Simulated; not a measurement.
# CdSiH3BrO: geometry optimisation

The task: find the minimum of CdSiH3BrO nearest to the start.

Method: RKS PBE0-D4/def2-TZVP; program: unnamed code.

### Step 1. The system as given

SMILES `[SiH3][O][Cd][Br]`, 7 atoms, charge 0, spin multiplicity 1.

Atoms are counted from 1 here; the program's logs count them from 0.

Bond lengths: Si1–O2 1.671 Å, Si1–H5 1.505 Å, Si1–H6 1.512 Å, Si1–H7 1.512 Å, O2–Cd3 1.980 Å, Cd3–Br4 2.408 Å. Angles: O2–Si1–H5 108.1°, O2–Si1–H6 112.4°, O2–Si1–H7 112.4°, H5–Si1–H6 108.5°, H5–Si1–H7 108.5°, H6–Si1–H7 106.9°, Si1–O2–Cd3 130.0°, O2–Cd3–Br4 176.4°.

Coordinates:

```xyz
7
charge 0, multiplicity 1
Si   -0.4665    0.9971    0.6507
O    -0.1559   -0.6443    0.6009
Cd    0.6766   -1.7384   -0.8235
Br    1.6666   -3.1908   -2.4691
H    -1.1817    1.2994    1.9394
H     0.7982    1.8238    0.5999
H    -1.3372    1.4533   -0.4984
```

### Step 2. Relaxation

input.yaml

```yaml
crystal:
  periodic: [false, false, false]
  atoms:
    - { symbol: Si, position_ang: [-0.466531, 0.997078, 0.650709] }
    - { symbol: O, position_ang: [-0.15589, -0.644334, 0.600935] }
    - { symbol: Cd, position_ang: [0.676616, -1.738418, -0.823477] }
    - { symbol: Br, position_ang: [1.666566, -3.190824, -2.469068] }
    - { symbol: H, position_ang: [-1.181745, 1.299373, 1.939393] }
    - { symbol: H, position_ang: [0.798222, 1.823836, 0.599926] }
    - { symbol: H, position_ang: [-1.337228, 1.45329, -0.498418] }
basis:
  gaussian: { orbitals: def2-TZVP }
hamiltonian:
  xc: pbe0
  dispersion: d4
output:
  forces: true
relax:
  f_tol: 0.003
  max_steps: 120
```

Command:

```bash
$ dft run input.yaml --threads 1 --pin off --max-ram 2560MiB --backend cpu --events-out ev --progress --plain --runs-dir out
```

The log of the run:

```text
Warning: RAYON_NUM_THREADS=1 ignored (pool sized by the plan → 1); use --threads N
The last accepted step is kept in <dir> (removed where the run ends without a failure and the disk answers)
Engine: dft, aarch64-unknown-linux-gnu
Functional definition: PBE0
  parameter a = 0.25
  parameter kappa = 0.804
  parameter beta = 0.06672455060314922
  exchange = (1 - a)*pbe_x(kappa = kappa, mu = beta*pi^2/3) + a*exact_x
  correlation = pbe_c(beta = beta)
1384 factors; their error is unknown
mean field evaluation 1: about -84567.4659 eV, gradient 6.2e1 eV
mean field evaluation 2: about -84511.2111 eV, gradient 1.7e2 eV
mean field evaluation 4: about -84573.9239 eV, gradient 1.4e1 eV
mean field evaluation 8: about -84574.2884 eV, gradient 2.0e-1 eV
mean field evaluation 16: about -84574.8369 eV, gradient 1.5e-4 eV
mean field -84574.83685218 eV, -3108.0679274341 hartree, gradient 7.1e-5 eV, S^2 0.000000; 0 other end points of the search recorded, 0 dependent functions left out
the calculation of the forces begins
reference -84574.83688742 eV, -3108.0679287292 hartree; 40, 40 occupied and 134, 134 virtual orbitals, 1384 factors
relax step   1: F+E_penalty+E_count = -84574.97374419 eV  Δ(F+E_penalty+E_count) = +0.000e0 eV  max|allowed force component| = 1.099e0 eV/Å  Δτ_max = 0.0000 Å  (28 SCF iters, accepted)
these checks for a lower state are left out or cut short: starts, cluster_reference, orbital_swaps, neighbouring_geometries, increment
1384 factors; their error is unknown
mean field -84574.87013741 eV, -3108.0691506439 hartree, gradient 1.5e-5 eV, S^2 0.000000; 0 other end points of the search recorded, 0 dependent functions left out
the calculation of the forces begins
reference -84574.87017248 eV, -3108.0691519325 hartree; 40, 40 occupied and 134, 134 virtual orbitals, 1384 factors
relax step   2: F+E_penalty+E_count = -84575.00805436 eV  Δ(F+E_penalty+E_count) = -3.431e-2 eV  max|allowed force component| = 6.878e-1 eV/Å  Δτ_max = 0.0424 Å  (32 SCF iters, accepted)
these checks for a lower state are left out or cut short: starts, cluster_reference, orbital_swaps, neighbouring_geometries, increment
1384 factors; their error is unknown
mean field evaluation 32: about -84574.8802 eV, gradient 1.6e-5 eV
mean field -84574.88020055 eV, -3108.0695204576 hartree, gradient 1.6e-5 eV, S^2 0.000000; 0 other end points of the search recorded, 0 dependent functions left out
the calculation of the forces begins
reference -84574.88023549 eV, -3108.0695217414 hartree; 40, 40 occupied and 134, 134 virtual orbitals, 1384 factors
relax step   3: F+E_penalty+E_count = -84575.01842495 eV  Δ(F+E_penalty+E_count) = -1.037e-2 eV  max|allowed force component| = 8.978e-2 eV/Å  Δτ_max = 0.0175 Å  (32 SCF iters, accepted)
these checks for a lower state are left out or cut short: starts, cluster_reference, orbital_swaps, neighbouring_geometries, increment
1384 factors; their error is unknown
mean field -84574.88115155 eV, -3108.0695554061 hartree, gradient 1.2e-5 eV, S^2 0.000000; 0 other end points of the search recorded, 0 dependent functions left out
the calculation of the forces begins
reference -84574.88118648 eV, -3108.0695566897 hartree; 40, 40 occupied and 134, 134 virtual orbitals, 1384 factors
relax step   4: F+E_penalty+E_count = -84575.01922383 eV  Δ(F+E_penalty+E_count) = -7.989e-4 eV  max|allowed force component| = 2.840e-2 eV/Å  Δτ_max = 0.0086 Å  (32 SCF iters, accepted)
these checks for a lower state are left out or cut short: starts, cluster_reference, orbital_swaps, neighbouring_geometries, increment
1384 factors; their error is unknown
mean field -84574.88309361 eV, -3108.0696267754 hartree, gradient 1.1e-5 eV, S^2 0.000000; 0 other end points of the search recorded, 0 dependent functions left out
the calculation of the forces begins
reference -84574.88312854 eV, -3108.0696280593 hartree; 40, 40 occupied and 134, 134 virtual orbitals, 1384 factors
relax step   5: F+E_penalty+E_count = -84575.02066039 eV  Δ(F+E_penalty+E_count) = -1.437e-3 eV  max|allowed force component| = 1.313e-2 eV/Å  Δτ_max = 0.0499 Å  (30 SCF iters, accepted)
these checks for a lower state are left out or cut short: starts, cluster_reference, orbital_swaps, neighbouring_geometries, increment
1384 factors; their error is unknown
mean field -84574.88340226 eV, -3108.0696381179 hartree, gradient 1.2e-5 eV, S^2 0.000000; 0 other end points of the search recorded, 0 dependent functions left out
the calculation of the forces begins
reference -84574.88343720 eV, -3108.0696394022 hartree; 40, 40 occupied and 134, 134 virtual orbitals, 1384 factors
relax step   6: F+E_penalty+E_count = -84575.02080597 eV  Δ(F+E_penalty+E_count) = -1.456e-4 eV  max|allowed force component| = 1.313e-2 eV/Å  Δτ_max = 0.0141 Å  (32 SCF iters, accepted)
these checks for a lower state are left out or cut short: starts, cluster_reference, orbital_swaps, neighbouring_geometries, increment
1384 factors; their error is unknown
mean field -84574.88352776 eV, -3108.0696427301 hartree, gradient 1.2e-5 eV, S^2 0.000000; 0 other end points of the search recorded, 0 dependent functions left out
the calculation of the forces begins
reference -84574.88356271 eV, -3108.0696440146 hartree; 40, 40 occupied and 134, 134 virtual orbitals, 1384 factors
relax step   7: F+E_penalty+E_count = -84575.02081652 eV  Δ(F+E_penalty+E_count) = -1.055e-5 eV  max|allowed force component| = 1.168e-2 eV/Å  Δτ_max = 0.0076 Å  (31 SCF iters, accepted)
these checks for a lower state are left out or cut short: starts, cluster_reference, orbital_swaps, neighbouring_geometries, increment
1384 factors; their error is unknown
mean field evaluation 64: about -84574.8836 eV, gradient 1.3e-4 eV
mean field -84574.88355208 eV, -3108.0696436239 hartree, gradient 1.2e-5 eV, S^2 0.000000; 0 other end points of the search recorded, 0 dependent functions left out
the calculation of the forces begins
reference -84574.88358703 eV, -3108.0696449083 hartree; 40, 40 occupied and 134, 134 virtual orbitals, 1384 factors
relax step   8: F+E_penalty+E_count = -84575.02085168 eV  Δ(F+E_penalty+E_count) = -3.516e-5 eV  max|allowed force component| = 6.445e-4 eV/Å  Δτ_max = 0.0043 Å  (33 SCF iters, accepted)
1384 factors; their error is unknown
mean field -84574.88355208 eV, -3108.0696436239 hartree, gradient 1.2e-5 eV, S^2 0.000000; 1 other end points of the search recorded, 0 dependent functions left out
the calculation of the forces begins
reference -84574.88358703 eV, -3108.0696449083 hartree; 40, 40 occupied and 134, 134 virtual orbitals, 1384 factors
Total energy: -84575.02088663 eV, -3108.0746905755 hartree
Atom 0 at    -0.468367     0.999454     0.649189 Å, force    -0.000177     0.000025     0.000354 eV/Å
Atom 1 at    -0.140618    -0.587730     0.515502 Å, force    -0.000444     0.000031    -0.000153 eV/Å
Atom 2 at     0.680923    -1.735474    -0.840093 Å, force     0.000404     0.000018    -0.000645 eV/Å
Atom 3 at     1.663496    -3.229945    -2.421038 Å, force     0.000096    -0.000155     0.000321 eV/Å
Atom 4 at    -1.162522     1.244064     1.941512 Å, force     0.000094     0.000182     0.000166 eV/Å
Atom 5 at     0.773264     1.828263     0.613785 Å, force     0.000104    -0.000186    -0.000212 eV/Å
Atom 6 at    -1.346167     1.481369    -0.458857 Å, force    -0.000077     0.000085     0.000169 eV/Å
Dipole moment:     0.028967    -0.044891    -0.045594 e Å
```

Run time: 1.8 min. Hardware: 1 thread of Arm Neoverse V1, shared host; peak memory 0.45 GiB.

Step by step:

```csv
step,energy from step 1 (eV),largest force component (eV/Å)
1,0.0000,1.0991
2,-0.0343,0.6878
3,-0.0447,0.0898
4,-0.0455,0.0284
5,-0.0469,0.0131
6,-0.0471,0.0131
7,-0.0471,0.0117
8,-0.0471,0.0006
```

Bonds that changed most:

```csv
bond,before (Å),after (Å),change (Å)
Si1–O2,1.671,1.626,-0.045
O2–Cd3,1.980,1.957,-0.023
Cd3–Br4,2.408,2.387,-0.021
Si1–H7,1.512,1.493,-0.019
Si1–H6,1.512,1.493,-0.019
Si1–H5,1.505,1.487,-0.017
```

### Step 3. Results

| quantity | value |
| --- | --- |
| energy gained | 0.0471 eV |
| root mean square move | 0.056 Å |
| dipole moment | 0.34 D |

In words: Bond lengths: Si1–O2 1.626 Å, Si1–H5 1.487 Å, Si1–H6 1.493 Å, Si1–H7 1.493 Å, O2–Cd3 1.957 Å, Cd3–Br4 2.387 Å. Angles: O2–Si1–H5 109.0°, O2–Si1–H6 111.9°, O2–Si1–H7 111.9°, H5–Si1–H6 108.5°, H5–Si1–H7 108.5°, H6–Si1–H7 107.0°, Si1–O2–Cd3 135.6°, O2–Cd3–Br4 177.1°. No frequencies were computed here.
